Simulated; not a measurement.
**Be3Fe: a trial structure relaxed**

Aim: relax Be3Fe from this start, Ni3Sb type (Pmmn, No. 59), and see where it ends.

Method: DFT PBE, scalar-relativistic, plane waves, PAW.

## (1) Starting point

Symmetry: Pmmn, No. 59, orthorhombic system. The conventional cell has a = 3.700 Å, b = 4.602 Å, c = 3.893 Å, α = 90.00°, β = 90.00°, γ = 90.00°. Around Be (site symmetry m) lie 8 Be at 2.25 to 2.30 Å and 4 Fe at 2.25 to 2.27 Å. Be (site symmetry mm2) has 8 Be at 2.25 to 2.27 Å and 4 Fe at 2.27 to 2.30 Å as nearest neighbours. Fe (site symmetry mm2) is surrounded by 12 Be at 2.25 to 2.30 Å.

Structure file:

```xyz
8
Lattice="3.6996 0.0000 0.0000 0.0000 4.6019 0.0000 0.0000 0.0000 3.8931" Properties=species:S:1:pos:R:3 pbc="T T T"
Be    0.0000    1.1505    0.6501
Be    0.0000    3.4514    0.6501
Be    1.8498    3.4514    3.2430
Be    1.8498    1.1505    3.2430
Be    1.8498    0.0000    1.2847
Be    0.0000    2.3009    2.6084
Fe    0.0000    0.0000    2.6084
Fe    1.8498    2.3009    1.2847
```

## (2) Probe: one point at the start

input.yaml reads:

```yaml
crystal:
  lattice:
    - [3.699572547, 0.0, 0.0]
    - [0.0, 4.6018863349, 0.0]
    - [0.0, 0.0, 3.8931098228]
  atoms:
    - { symbol: Be, position: [0.0, 0.25, 0.167] }
    - { symbol: Be, position: [0.0, 0.75, 0.167] }
    - { symbol: Be, position: [0.5, 0.75, 0.833] }
    - { symbol: Be, position: [0.5, 0.25, 0.833] }
    - { symbol: Be, position: [0.5, 0.0, 0.33] }
    - { symbol: Be, position: [0.0, 0.5, 0.67] }
    - { symbol: Fe, position: [0.0, 0.0, 0.67], spin: 4.0 }
    - { symbol: Fe, position: [0.5, 0.5, 0.33], spin: 4.0 }
basis:
  ecutwfc: 420
kpoints:
  mp_grid: { grid: [6, 4, 6] }
hamiltonian:
  xc: pbe
scf:
  occupations: { method: gaussian, width: 0.1 }
  lower_state_search: "off"
output:
  forces: true
  stress: true
  eigenvalues: true
  populations: true
magnetization:
  spin_polarized: true
```

Started as:

```sh
> dft run input.yaml --threads 1 --pin off --max-ram 2560MiB --backend cpu --events-out ev --progress --plain --runs-dir out
```

What it wrote, shortened:

```text
[...]
SCF converged after 18 iterations
Magnetization: 0.0000 μB (22.0000 up, 22.0000 down)
Absolute magnetization: 0.0000 μB (∫|ρ↑−ρ↓|, with the PAW one-centre terms)
Spin contamination: 0.0000 ħ² per cell (⟨S²⟩ above its minimum at these occupations)
[...]
Free energy (F): -9518.588085 eV
[...]
E sigma→0 (E₀):  -9518.582175 eV
Entropy (-TS):   -0.011821 eV (-1.478 meV/atom)
Fermi energy:    11.598412 eV
[...]
--- Forces (eV/Å), atoms counted from 1 ---
  atom   1  Be     0.00000000    -0.13098924    -0.14693087
  atom   2  Be     0.00000000     0.13098924    -0.14693087
  atom   3  Be    -0.00000000    -0.13098924     0.14693087
  atom   4  Be    -0.00000000     0.13098924     0.14693087
  atom   5  Be     0.00000000     0.00000000    -0.50246670
  atom   6  Be    -0.00000000    -0.00000000     0.50246670
  atom   7  Fe     0.00000000     0.00000000    -0.99175216
  atom   8  Fe    -0.00000000    -0.00000000     0.99175216
[...]
--- Stress (GPa, compression-positive) ---
       -4.604404       0.000000       0.000000
        0.000000      -2.814597       0.000000
        0.000000       0.000000      10.604671
  P = ⅓ Tr σ = 1.0619 GPa (10.619 kbar)
--- Band table (eV; the first three rows and the last of 96) ---
[...]
--- Löwdin populations: 8 sites ---
  site symbol       q [e]    m [muB]
     0     Be      1.1143    -0.0000
     1     Be      1.1143    -0.0000
     2     Be      1.1143    -0.0000
     3     Be      1.1143    -0.0000
     4     Be      1.0940    -0.0000
     5     Be      1.0940    -0.0000
     6     Fe     16.7705     0.0000
     7     Fe     16.7705     0.0000
  spilling = 0.086681 (of n_electrons = 44.000000)
```

It took 27 s on 1 thread of Arm Neoverse V1, shared host; peak memory 0.42 GiB.

Site by site:

```
atom  Löwdin electrons
 Be1              1.11
 Be2              1.11
 Be3              1.11
 Be4              1.11
 Be5              1.09
 Be6              1.09
 Fe7             16.77
 Fe8             16.77
```

The Löwdin counts miss 3.81 of the 44 electrons, which the atomic orbitals do not span, so they are no charges.

From the probe: pressure 1.1 GPa, largest force 0.99 eV/Å, gap on this mesh none (metal). Stress or forces are large, so a loose relaxation on a coarse mesh comes first.

## (3) Rough relaxation on the coarse mesh

Changes to input.yaml since step 2:

```diff
@@ -12,4 +12,4 @@
     - { symbol: Be, position: [0.0, 0.5, 0.67] }
-    - { symbol: Fe, position: [0.0, 0.0, 0.67], spin: 4.0 }
-    - { symbol: Fe, position: [0.5, 0.5, 0.33], spin: 4.0 }
+    - { symbol: Fe, position: [0.0, 0.0, 0.67] }
+    - { symbol: Fe, position: [0.5, 0.5, 0.33] }
 basis:
@@ -17,3 +17,3 @@
 kpoints:
-  mp_grid: { grid: [6, 4, 6] }
+  mp_grid: { grid: [6, 4, 4] }
 hamiltonian:
@@ -27,4 +27,6 @@
   eigenvalues: true
-  populations: true
-magnetization:
-  spin_polarized: true
+relax:
+  adjacent_minimum: "off"
+  f_tol: 0.04
+  max_steps: 70
+  cell: { stress_tol: 0.4 }
```

Started as:

```sh
> dft run input.yaml --threads 1 --pin off --max-ram 2560MiB --backend cpu --events-out ev --progress --plain --runs-dir out
```

What it wrote:

```text
Warning: RAYON_NUM_THREADS=1 ignored (pool sized by the plan → 1); use --threads N
Engine: dft, aarch64-unknown-linux-gnu
Pseudopotentials: kind: paw
Pseudopotential: Be, paw, valence charge 2, recommended cutoff 420 eV (normal), Be.paw
Pseudopotential: Fe, paw, valence charge 16, recommended cutoff 420 eV (normal), Fe.paw
Functional definition: PBE
  parameter kappa = 0.804
  parameter beta = 0.06672455060314922
  exchange = pbe_x(kappa = kappa, mu = beta*pi^2/3)
  correlation = pbe_c(beta = beta)
Crystal: 8 atoms, lattice volume = 66.280 Å³
Basis set: ecut = 420 eV, 1275 PW (Γ), exchange–correlation on 50×64×54 points (8 copies of the dense FFT grid, shifted against one another)
Bands: 30, of which v1, the nominal top of the filled ones, is band 22 counted from 1 (21 counted from 0)
Symmetry: 8 space group operations
Space group: Pmmn (ITA 59), of the structure as read, at distance tolerance 4.0e-5 Å
k-points: 36 of 96
Non-local potential: Be, projectors of the file, l = 0: 2, l = 1: 2, l = 2: 1
Non-local potential: Fe, projectors of the file, l = 0: 3, l = 1: 2, l = 2: 3, l = 3: 1
PAW form: soft (Blöchl's): semilocal exchange-correlation on the pseudo side does not see the compensation charge
PAW one-centre angular grid: Be, 110 points (default); XC on 64 Gauss nodes
PAW one-centre angular grid: Fe, 590 points (default); XC on 64 Gauss nodes
Initial density: superposition of atomic densities (neutral atoms: chi_scale 0, normalization atom), corrected by the library's trained network
Initial wavefunctions: pseudopotential atomic-orbital guess
Functional: x = pbe(κ = 0.804, μ = 0.2195149727645171), c = pbe(β = 0.06672455060314922)
SCF iter   1: F=—  HF=-9518.599070 eV  |F-HF|=—  |Δ(HF+E_count)|=         —  Δρ=8.06e-3  dr2=4.26e-2  ethr=1.77e-3  ⟨swp⟩=7.2  Hψ=5224  notcnv=0
preconditioner: auto → Kerker (q_TF=auto, 2.548 Å⁻¹)  [metal: Δε(μ)=0.036 eV  Ē_g=6.642 eV  σ=0.100 eV  W_gap=0.20  n_scr=18 (ndim 8)  ℏωp=24.1 eV  f_vac=0.000  D(μ)=2.50/eV (n_scr^D=18)]
SCF iter   2: F=—  HF=-9518.593809 eV  |F-HF|=—  |Δ(HF+E_count)|=   5.26e-3  Δρ=3.82e-3  dr2=1.02e-2  ethr=9.68e-5  ⟨swp⟩=1.0  Hψ=1368  notcnv=0
SCF iter   3: F=—  HF=-9518.591341 eV  |F-HF|=—  |Δ(HF+E_count)|=   2.47e-3  Δρ=9.45e-4  dr2=7.41e-4  ethr=2.32e-5  ⟨swp⟩=2.2  Hψ=1285  notcnv=0
SCF iter   4: F=—  HF=-9518.591207 eV  |F-HF|=—  |Δ(HF+E_count)|=   1.33e-4  Δρ=1.53e-4  dr2=1.12e-5  ethr=1.68e-6  ⟨swp⟩=2.4  Hψ=1421  notcnv=0
SCF iter   5: F=—  HF=-9518.591231 eV  |F-HF|=—  |Δ(HF+E_count)|=   2.33e-5  Δρ=2.99e-5  dr2=4.76e-7  ethr=2.54e-8  ⟨swp⟩=2.0  Hψ=1359  notcnv=0
SCF iter   6: F=-9518.591231 eV  HF=-9518.591231 eV  |F-HF|=1.73e-8  |Δ(HF+E_count)|=   7.36e-8  Δρ=8.01e-6  dr2=2.55e-8  ethr=2.27e-10  ⟨swp⟩=7.6  Hψ=4730  notcnv=0
SCF 1 converged in 6 iterations: F = -9518.591231 eV  dr2 = 2.55e-8
relax step   1: F+E_penalty+E_count = -9518.59123059 eV  Δ(F+E_penalty+E_count) = +0.000e0 eV  max|allowed force component| = 9.382e-1 eV/Å  Δτ_max = 0.0000 Å  P = +1.006 GPa  Ω = 66.280 Å³  (6 SCF iters, dr2 threshold 1.00e-7 eV, accepted)
Basis set: ecut = 420 eV, 1295 PW (Γ), exchange–correlation on 50×64×54 points (8 copies of the dense FFT grid, shifted against one another)
Initial density: handed on by an earlier stage of this run
Initial wavefunctions: those handed on with the density
iter 1 solved again at ethr=2.86e-4 eV; its pass at ethr=3.10e-3 eV (dr2=1.26e-1 eV) is discarded
SCF iter   1: F=—  HF=-9518.832018 eV  |F-HF|=—  |Δ(HF+E_count)|=         —  Δρ=1.48e-2  dr2=1.27e-1  ethr=2.86e-4  ⟨swp⟩=1.0  Hψ=5511  notcnv=0
preconditioner: auto → Kerker (q_TF=auto, 2.548 Å⁻¹)  [metal: Δε(μ)=0.056 eV  Ē_g=6.650 eV  σ=0.100 eV  W_gap=0.31  n_scr=18 (ndim 8)  ℏωp=24.1 eV  f_vac=0.000  D(μ)=3.61/eV (n_scr^D=28)]
SCF iter   2: F=—  HF=-9518.820095 eV  |F-HF|=—  |Δ(HF+E_count)|=   1.19e-2  Δρ=6.26e-3  dr2=2.59e-2  ethr=2.86e-4  ⟨swp⟩=1.9  Hψ=1219  notcnv=0
SCF iter   3: F=—  HF=-9518.816360 eV  |F-HF|=—  |Δ(HF+E_count)|=   3.73e-3  Δρ=8.95e-4  dr2=7.13e-4  ethr=5.88e-5  ⟨swp⟩=1.0  Hψ=1080  notcnv=0
SCF iter   4: F=—  HF=-9518.816124 eV  |F-HF|=—  |Δ(HF+E_count)|=   2.36e-4  Δρ=3.95e-4  dr2=8.91e-5  ethr=1.62e-6  ⟨swp⟩=2.2  Hψ=1529  notcnv=0
SCF iter   5: F=—  HF=-9518.816111 eV  |F-HF|=—  |Δ(HF+E_count)|=   1.31e-5  Δρ=5.86e-5  dr2=1.59e-6  ethr=2.02e-7  ⟨swp⟩=1.9  Hψ=1424  notcnv=0
SCF iter   6: F=-9518.816110 eV  HF=-9518.816110 eV  |F-HF|=1.48e-7  |Δ(HF+E_count)|=   2.00e-7  Δρ=2.49e-5  dr2=1.98e-7  ethr=1.82e-9  ⟨swp⟩=5.2  Hψ=4665  notcnv=0
SCF 2 converged in 6 iterations: F = -9518.816110 eV  dr2 = 1.98e-7
relax step   2: F+E_penalty+E_count = -9518.81611028 eV  Δ(F+E_penalty+E_count) = -2.249e-1 eV  max|allowed force component| = 8.494e-1 eV/Å  Δτ_max = 0.0452 Å  P = +0.097 GPa  Ω = 66.280 Å³  energy of the carried Pulay correction = +5.230e-8 eV  (6 SCF iters, dr2 threshold 8.00e-7 eV, accepted)
Crystal: 8 atoms, lattice volume = 64.753 Å³
Basis set: ecut = 420 eV, 1241 PW (Γ), exchange–correlation on 50×64×54 points (8 copies of the dense FFT grid, shifted against one another)
iter 1 solved again at ethr=2.66e-3 eV; its pass at ethr=3.10e-3 eV (dr2=1.17e0 eV) is discarded
SCF iter   1: F=—  HF=-9519.358109 eV  |F-HF|=—  |Δ(HF+E_count)|=         —  Δρ=4.90e-2  dr2=1.17e0  ethr=2.66e-3  ⟨swp⟩=1.0  Hψ=6860  notcnv=0
preconditioner: auto → Kerker (q_TF=auto, 2.558 Å⁻¹)  [metal: Δε(μ)=0.070 eV  Ē_g=6.844 eV  σ=0.100 eV  W_gap=0.36  n_scr=18 (ndim 8)  ℏωp=24.4 eV  f_vac=0.000  D(μ)=0.99/eV (n_scr^D=4)]
SCF iter   2: F=—  HF=-9519.216132 eV  |F-HF|=—  |Δ(HF+E_count)|=   1.42e-1  Δρ=1.94e-2  dr2=2.06e-1  ethr=2.65e-3  ⟨swp⟩=2.0  Hψ=1357  notcnv=0
SCF iter   3: F=—  HF=-9519.176187 eV  |F-HF|=—  |Δ(HF+E_count)|=   3.99e-2  Δρ=3.10e-3  dr2=9.57e-3  ethr=4.69e-4  ⟨swp⟩=2.8  Hψ=1765  notcnv=0  defer=5
SCF iter   4: F=—  HF=-9519.173509 eV  |F-HF|=—  |Δ(HF+E_count)|=   2.68e-3  Δρ=1.24e-3  dr2=1.14e-3  ethr=2.18e-5  ⟨swp⟩=2.2  Hψ=1989  notcnv=0  defer=5
SCF iter   5: F=—  HF=-9519.173294 eV  |F-HF|=—  |Δ(HF+E_count)|=   2.15e-4  Δρ=2.05e-4  dr2=1.66e-5  ethr=2.59e-6  ⟨swp⟩=2.2  Hψ=1488  notcnv=0  defer=5
SCF iter   6: F=—  HF=-9519.173418 eV  |F-HF|=—  |Δ(HF+E_count)|=   1.24e-4  Δρ=8.77e-5  dr2=2.40e-6  ethr=3.77e-8  ⟨swp⟩=2.6  Hψ=1859  notcnv=0  defer=5
SCF iter   7: F=-9519.173417 eV  HF=-9519.173417 eV  |F-HF|=1.48e-7  |Δ(HF+E_count)|=   7.68e-7  Δρ=2.61e-5  dr2=1.96e-7  ethr=1.82e-9  ⟨swp⟩=9.0  Hψ=6038  notcnv=0
SCF 3 converged in 7 iterations: F = -9519.173417 eV  dr2 = 1.96e-7
relax step   3: F+E_penalty+E_count = -9519.17341706 eV  Δ(F+E_penalty+E_count) = -3.573e-1 eV  max|allowed force component| = 3.424e-1 eV/Å  Δτ_max = 0.1594 Å  P = +2.544 GPa  Ω = 64.753 Å³  energy of the carried Pulay correction = +5.347e-4 eV  (7 SCF iters, dr2 threshold 8.00e-7 eV, accepted)
[... 12 lines left out ...]
relax step   4: F+E_penalty+E_count = -9519.17060844 eV  Δ(F+E_penalty+E_count) = +2.809e-3 eV  max|allowed force component| = 3.305e-1 eV/Å  Δτ_max = 0.0340 Å  P = -2.381 GPa  Ω = 66.663 Å³  energy of the carried Pulay correction = -1.321e-4 eV  (7 SCF iters, dr2 threshold 8.00e-7 eV, rejected (line search))
[... 13 lines left out ...]
relax step   5: F+E_penalty+E_count = -9519.19063355 eV  Δ(F+E_penalty+E_count) = -1.722e-2 eV  max|allowed force component| = 2.890e-2 eV/Å  Δτ_max = 0.0204 Å  P = -0.098 GPa  Ω = 65.726 Å³  energy of the carried Pulay correction = +1.928e-4 eV  (7 SCF iters, accepted)
[... 12 lines left out ...]
relax step   6: F+E_penalty+E_count = -9519.19435346 eV  Δ(F+E_penalty+E_count) = -3.720e-3 eV  max|allowed force component| = 2.793e-2 eV/Å  Δτ_max = 0.0000 Å  P = +0.038 GPa  Ω = 65.726 Å³  stress off target by 5.86e-1 GPa  SCF on the basis re-selected at this cell (its energy is not comparable with the rows above)  (6 SCF iters)
[... 14 lines left out ...]
relax step   7: F+E_penalty+E_count = -9519.19474069 eV  Δ(F+E_penalty+E_count) = -3.872e-4 eV  max|allowed force component| = 2.055e-2 eV/Å  Δτ_max = 0.0069 Å  P = -0.196 GPa  Ω = 65.803 Å³  energy of the carried Pulay correction = -3.095e-5 eV  (6 SCF iters, dr2 threshold 8.00e-7 eV, accepted)
iter 1 solved again at ethr=1.52e-6 eV; its pass at ethr=3.10e-3 eV (dr2=6.71e-4 eV) is discarded
SCF iter   1: F=—  HF=-9519.194292 eV  |F-HF|=—  |Δ(HF+E_count)|=         —  Δρ=2.56e-4  dr2=9.00e-7  ethr=1.52e-6  ⟨swp⟩=2.1  Hψ=6924  notcnv=0
eigensolver tolerance schedule: the retry pair's looser diagonalisation over-reported the residual by 744.40 of it (diagonalisation noise at 0.58 of the residual, at the tolerance the schedule requests for it); recorded, not acted on — ethr = c·dr2/N_el stays at c = 1.0e-1
preconditioner: auto → Resta (q_TF=auto, 2.551 Å⁻¹)  ε∞=13.9  [insulator: Δε(μ)=0.134 eV  Ē_g=6.737 eV  σ=0.100 eV  W_gap=0.53  n_scr=18 (ndim 8)  ℏωp=24.2 eV  f_vac=0.000  D(μ)=1.39/eV (n_scr^D=6)  ε∞_Penn≈13.9]
SCF iter   2: F=—  HF=-9519.194757 eV  |F-HF|=—  |Δ(HF+E_count)|=   4.64e-4  Δρ=1.30e-4  dr2=2.36e-7  ethr=2.05e-9  ⟨swp⟩=2.0  Hψ=1810  notcnv=0
iter 3 did not close the SCF: its close was put off for the readings that it lacked (scf_convergence_deferred on its scf_iter line)
SCF iter   3: F=-9519.194773 eV  HF=-9519.194773 eV  |F-HF|=1.60e-9  |Δ(HF+E_count)|=   1.67e-5  Δρ=3.71e-6  dr2=3.60e-9  ethr=5.36e-10  ⟨swp⟩=1.0  Hψ=1080  notcnv=0
iter 4 did not close the SCF: its close was put off for the readings that it lacked (scf_convergence_deferred on its scf_iter line)
SCF iter   4: F=-9519.194773 eV  HF=-9519.194773 eV  |F-HF|=8.55e-11  |Δ(HF+E_count)|=   4.30e-9  Δρ=8.32e-7  dr2=2.48e-10  ethr=8.18e-12  ⟨swp⟩=2.4  Hψ=1506  notcnv=0
iter 5 did not close the SCF: its close was put off for the readings that it lacked (scf_convergence_deferred on its scf_iter line)
SCF iter   5: F=-9519.194773 eV  HF=-9519.194773 eV  |F-HF|=2.18e-11  |Δ(HF+E_count)|=  3.09e-11  Δρ=3.63e-7  dr2=5.44e-11  ethr=1.00e-12  ⟨swp⟩=1.0  Hψ=1080  notcnv=0
SCF iter   6: F=-9519.194773 eV  HF=-9519.194773 eV  |F-HF|=3.64e-12  |Δ(HF+E_count)|=  7.28e-12  Δρ=4.86e-8  dr2=1.31e-12  ethr=1.00e-12  ⟨swp⟩=1.4  Hψ=2396  notcnv=0
SCF 8 converged in 6 iterations: F = -9519.194773 eV  dr2 = 1.31e-12
relax step   8: F+E_penalty+E_count = -9519.19477335 eV  Δ(F+E_penalty+E_count) = -3.266e-5 eV  max|allowed force component| = 2.054e-2 eV/Å  Δτ_max = 0.0000 Å  P = -0.195 GPa  Ω = 65.803 Å³  stress off target by 3.89e-1 GPa  SCF on the basis re-selected at this cell (its energy is not comparable with the rows above)  (6 SCF iters)
basis re-selected at this cell: Δ(F+E_penalty+E_count) = -3.266e-5 eV, ΔP = +0.001 GPa vs the last step (what re-selecting the basis moved, of the pressure what is left beyond the Pulay correction that the steps carried, after the strain that the cell walked since its last selection, with what the two solves' SCF thresholds leave and, on support functions, any second-order correction that the steps lacked; it is no measure of the basis error at this ecutwfc). This SCF's stress stands 3.89e-1 GPa from its target on what of the cell is left free (relax.cell.stress_tol is 4.00e-1 GPa) and its largest allowed force component is 2.05e-2 eV/Å (relax.f_tol is 4.00e-2 eV/Å): within both
SCF converged after 6 iterations
Free energy (F): -9519.194773 eV
Harris-Foulkes:  -9519.194773 eV  (|F-HF|=3.64e-12)
Internal energy: -9519.187824 eV  (E = F + TS)
E sigma→0 (E₀):  -9519.191299 eV
Entropy (-TS):   -0.006950 eV (-0.869 meV/atom)
Fermi energy:    11.516595 eV
--- Per-component energies (eV) ---
  E_band       = -550.453185
  E_kinetic    = 840.538015
  E_local      = -6050.046736  (includes V_loc(G=0)·N_el)
  E_nonlocal   = 454.509404
  E_hartree    = 2619.536272
  E_xc         = -359.185522
  E_vxc        = -434.757580  (∫ρ·V_xc dr)
  E_paw        = -3085.741601  (= ΣΔE_a)
  E_vpaw       = -599.770551  (= ΣTr[D̂ρ^β])
  E_aug_tail   = 0.001792  (compensation charges beyond the density's cutoff)
  E_ewald      = -3938.799448
  E_smearing   = -0.006950  (= −TS)
  E_closure    = -0.000000  (closes the sum)
  Σ components = -9519.194773   (vs F -9519.194773, Δ=0.00e0)
--- Forces (eV/Å), atoms counted from 1 ---
  atom   1  Be     0.00000000     0.02054316     0.01473600
  atom   2  Be     0.00000000    -0.02054316     0.01473600
  atom   3  Be    -0.00000000     0.02054316    -0.01473600
  atom   4  Be     0.00000000    -0.02054316    -0.01473600
  atom   5  Be     0.00000000     0.00000000     0.01828447
  atom   6  Be    -0.00000000    -0.00000000    -0.01828447
  atom   7  Fe    -0.00000000     0.00000000     0.00728600
  atom   8  Fe     0.00000000     0.00000000    -0.00728600
  max |Σ_I F_I| component: 1.30e-18 eV/Å
--- Stress (GPa, compression-positive) ---
       -0.046967       0.000000       0.000000
        0.000000      -0.148701      -0.000000
        0.000000      -0.000000      -0.388963
  P = ⅓ Tr σ = -0.1949 GPa (-1.949 kbar)
--- Band table (eV; the first three rows and the last of 36) ---
  k-point 0: bands = ["-74.8637", "-74.8587", "-41.0377", "-41.0007", "-40.9179", "-40.9176", "-40.9148", "-40.8946", "1.5486", "6.1601", "7.1730", "7.8387", "8.3297", "9.0250", "9.5297", "9.6708", "9.8871", "10.0601", "10.4023", "10.4166", "10.4954", "11.1469", "11.4920", "12.2877", "15.5316", "15.7633", "16.1914", "16.2924", "16.8675", "17.3084"]
  k-point 1: bands = ["-74.8638", "-74.8587", "-41.0377", "-41.0008", "-40.9179", "-40.9175", "-40.9151", "-40.8946", "1.9854", "5.2220", "6.7195", "8.3636", "8.4165", "8.5445", "9.2642", "9.6656", "9.9542", "10.1300", "10.4878", "10.5348", "11.2643", "11.3707", "11.3901", "13.5102", "14.2157", "14.4654", "15.6043", "16.6893", "17.1203", "18.7875"]
  k-point 2: bands = ["-74.8638", "-74.8587", "-41.0376", "-41.0008", "-40.9179", "-40.9174", "-40.9154", "-40.8947", "3.1237", "3.4184", "7.6218", "7.8941", "8.2772", "8.4065", "9.0656", "9.5246", "9.8292", "10.0291", "10.7277", "10.9720", "11.2203", "11.3254", "12.7904", "13.3673", "13.5210", "13.8438", "15.2081", "16.9392", "17.4965", "19.5041"]
  k-point 35: bands = ["-74.8611", "-74.8611", "-41.0214", "-41.0214", "-40.9165", "-40.9165", "-40.9075", "-40.9075", "5.9122", "5.9122", "6.4870", "6.4870", "7.0190", "7.0190", "7.6493", "7.6493", "10.2872", "10.2872", "10.7593", "10.7593", "11.0356", "11.0356", "11.9785", "11.9785", "12.0747", "12.0747", "19.7509", "19.7509", "20.6136", "20.6136"]
--- Relaxed structure (6 steps of the walk, 5 accepted, 2 SCFs on fresh bases) ---
  F+E_penalty+E_count = -9519.19477335 eV   max|allowed force component| = 2.054e-2 eV/Å   (the final SCF, on the basis selected at the relaxed cell)
  cell:  # Å, volume = 65.8028 Å³
    - [3.579987710909171, -7.526621029761709e-33, -1.0199806737979708e-17]
    - [-8.376829979913171e-33, 4.36357965195221, 2.5048368857673265e-33]
    - [-1.0733393465818264e-17, 2.119045186000763e-33, 4.212306177360305]
  atoms:
    - { symbol: Be, position: [1.095626185832717e-18, 0.2461618238667565, 0.14824413654865737] }
    - { symbol: Be, position: [1.095626185832717e-18, 0.7538381761332434, 0.14824413654865737] }
    - { symbol: Be, position: [0.49999999999999994, 0.7461618238667566, 0.8517558634513425] }
    - { symbol: Be, position: [0.49999999999999994, 0.2538381761332435, 0.8517558634513425] }
    - { symbol: Be, position: [0.49999999999999994, -1.1779975575049342e-19, 0.3138637303988979] }
    - { symbol: Be, position: [-9.426022727499773e-19, 0.49999999999999994, 0.686136269601102] }
    - { symbol: Fe, position: [2.8343778723318312e-18, -1.1779975575049326e-19, 0.6214787022888116] }
    - { symbol: Fe, position: [0.49999999999999994, 0.49999999999999994, 0.3785212977111882] }
```

Run time: 40 s. Hardware: 1 thread of Arm Neoverse V1, shared host; peak memory 0.36 GiB.

Relaxation path:

```csv
step,E - E(step 1) (eV/cell),largest force component (eV/Å),pressure (GPa),volume (Å³)
1,0.0000,0.9382,1.01,66.28
2,-0.2249,0.8494,0.10,66.28
3,-0.5822,0.3424,2.54,64.75
4,-0.5794,0.3305,-2.38,66.66
5,-0.5994,0.0289,-0.10,65.73
6,-0.6031,0.0279,0.04,65.73
7,-0.6035,0.0206,-0.20,65.80
8,-0.6035,0.0205,-0.19,65.80
```

Step 1 is the start. Steps 6, 8 each repeat the geometry before them on a plane-wave basis chosen anew, so the energy can jump there without any move. Step 4 was tried and not accepted.

|  | before | after | change |
| --- | --- | --- | --- |
| a (Å) | 3.700 | 3.580 | -3.2 % |
| b (Å) | 4.602 | 4.364 | -5.2 % |
| c (Å) | 3.893 | 4.212 | +8.2 % |
| volume (Å³/atom) | 8.29 | 8.23 | -0.7 % |
| shortest distance (Å) | 2.251 | 2.148 | -4.6 % |
| space group (0.01 Å) | Pmmn | Pmmn | same |

The run keeps the 8 symmetry operations of the start, so it could not have lowered the symmetry.

[end of part 1 of 2]
